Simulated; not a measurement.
# TlSe3: one candidate structure, part 2 of 2

Where does TlSe3 go from the start given, BiF3 (D0_3) type (Fm-3m, No. 225)?

DFT PBE, scalar-relativistic, plane waves, PAW.

**4. The relaxation**

Input file input.yaml:

```yaml
crystal:
  lattice:
    - [0.0, 3.5974975817, 3.5974975817]
    - [3.5974975817, 0.0, 3.5974975817]
    - [3.5974975817, 3.5974975817, 0.0]
  atoms:
    - { symbol: Tl, position: [0.0, 0.0, 0.0] }
    - { symbol: Se, position: [0.5, 0.5, 0.5] }
    - { symbol: Se, position: [0.25, 0.25, 0.25] }
    - { symbol: Se, position: [0.75, 0.75, 0.75] }
basis:
  ecutwfc: 420
kpoints:
  mp_grid: { grid: [12, 12, 12] }
hamiltonian:
  xc: pbe
scf:
  occupations: { method: gaussian, width: 0.1 }
output:
  forces: true
  stress: true
  eigenvalues: true
relax:
  adjacent_minimum: "off"
  f_tol: 0.01
  max_steps: 80
  cell: { stress_tol: 0.05 }
```

The run is started by

```sh
$ dft run input.yaml --threads 1 --pin off --max-ram 2560MiB --backend cpu --events-out ev --progress --plain --runs-dir out
```

The program printed, shortened:

```text
Warning: RAYON_NUM_THREADS=1 ignored (pool sized by the plan → 1); use --threads N
[...]
Pseudopotentials: kind: paw
Pseudopotential: Tl, paw, valence charge 13, recommended cutoff 420 eV (normal), Tl.paw
Pseudopotential: Se, paw, valence charge 16, recommended cutoff 420 eV (normal), Se.paw
Functional definition: PBE
[...]
Crystal: 4 atoms, lattice volume = 93.118 Å³
Basis set: ecut = 420 eV, 1837 PW (Γ), exchange–correlation on 72×72×72 points (8 copies of the dense FFT grid, shifted against one another)
Bands: 37, of which v1, the nominal top of the filled ones, is band 31 counted from 1 (30 counted from 0)
Symmetry: 48 space group operations
Space group: Fm-3m (ITA 225), of the structure as read, at distance tolerance 4.5e-5 Å
k-points: 72 of 1728
[...]
SCF iter   1: F=—  HF=-27849.950357 eV  |F-HF|=—  |Δ(HF+E_count)|=         —  Δρ=1.73e-3  dr2=3.49e-3  ethr=1.77e-3  ⟨swp⟩=6.8  Hψ=10435  notcnv=0
[...]
  atom   4  Se    -0.00000000     0.00000000     0.00000000
[...]
--- Stress (GPa, compression-positive) ---
        0.016932      -0.000000      -0.000000
       -0.000000       0.016932      -0.000000
       -0.000000       0.000000       0.016932
  P = ⅓ Tr σ = 0.0169 GPa (0.169 kbar)
--- Band table (eV; the first three rows and the last of 72) ---
[...]
--- Relaxed structure (2 steps of the walk, 2 accepted, 1 SCFs on fresh bases) ---
  F+E_penalty+E_count = -27849.94894854 eV   max|allowed force component| = 2.689e-17 eV/Å   (the final SCF, on the basis selected at the relaxed cell)
  cell:  # Å, volume = 92.9474 Å³
    - [7.643058049343385e-35, 3.5953044897513875, 3.5953044897513875]
    - [3.5953044897513875, 7.32459729728741e-35, 3.5953044897513875]
    - [3.5953044897513875, 3.5953044897513875, -3.184607520559744e-36]
  atoms:
    - { symbol: Tl, position: [8.242897592923647e-36, -7.040445301355505e-36, -7.179860059798188e-36] }
    - { symbol: Se, position: [0.5, 0.5, 0.5] }
    - { symbol: Se, position: [0.25, 0.25, 0.25] }
    - { symbol: Se, position: [0.7499999999999999, 0.7499999999999999, 0.7499999999999999] }
```

Run time: 35 s. Hardware: 1 thread of Intel Xeon Platinum 8488C (Sapphire Rapids), shared host; peak memory 0.54 GiB.

Relaxation path:

| step | E - E(step 1) (eV/cell) | largest force component (eV/Å) | pressure (GPa) | volume (Å³) |
| --- | --- | --- | --- | --- |
| 1 | 0.0000 | 0.0000 | -0.08 | 93.12 |
| 2 | -0.0001 | 0.0000 | 0.02 | 92.95 |
| 3 | 0.0000 | 0.0000 | 0.02 | 92.95 |

Step 1 is the start. Step 3 repeats the geometry before it on a plane-wave basis chosen anew for that cell, so its energy need not be comparable with the rows above.

Lengths and angles in the start's conventional setting:

|  | before | after | change |
| --- | --- | --- | --- |
| a (Å) | 7.195 | 7.191 | -0.1 % |
| b (Å) | 7.195 | 7.191 | -0.1 % |
| c (Å) | 7.195 | 7.191 | -0.1 % |
| volume (Å³/atom) | 23.28 | 23.24 | -0.2 % |
| shortest distance (Å) | 3.116 | 3.114 | -0.1 % |
| space group (0.01 Å) | Fm-3m | Fm-3m | same |

The run keeps the 48 symmetry operations of the start, so it could not have lowered the symmetry.

**5. Results**

This closing draws on all 2 parts. Changes of volume or cell count from the first structure of part 1.

Formation energies count from the elements, computed with the same settings in runs not shown here.

```
                          quantity                                                                      value
               cell (conventional)  a = 7.191 Å, b = 7.191 Å, c = 7.191 Å, α = 90.00°, β = 90.00°, γ = 90.00°
                       space group                                                            Fm-3m (No. 225)
                            volume                                                              23.24 Å³/atom
                   gap on the mesh                                                               none (metal)
formation energy from the elements                                                             +0.362 eV/atom
```

The space group stayed Fm-3m, and from the first guess the volume went from 30.69 to 23.24 Å³/atom. The formation energy of +0.36 eV/atom is positive, so the elements lie lower than this structure; another structure of the compound can lie lower. Spin-orbit coupling is left out for Tl. Spin polarisation is off in the runs that give these values; a magnetic solution could lie lower.
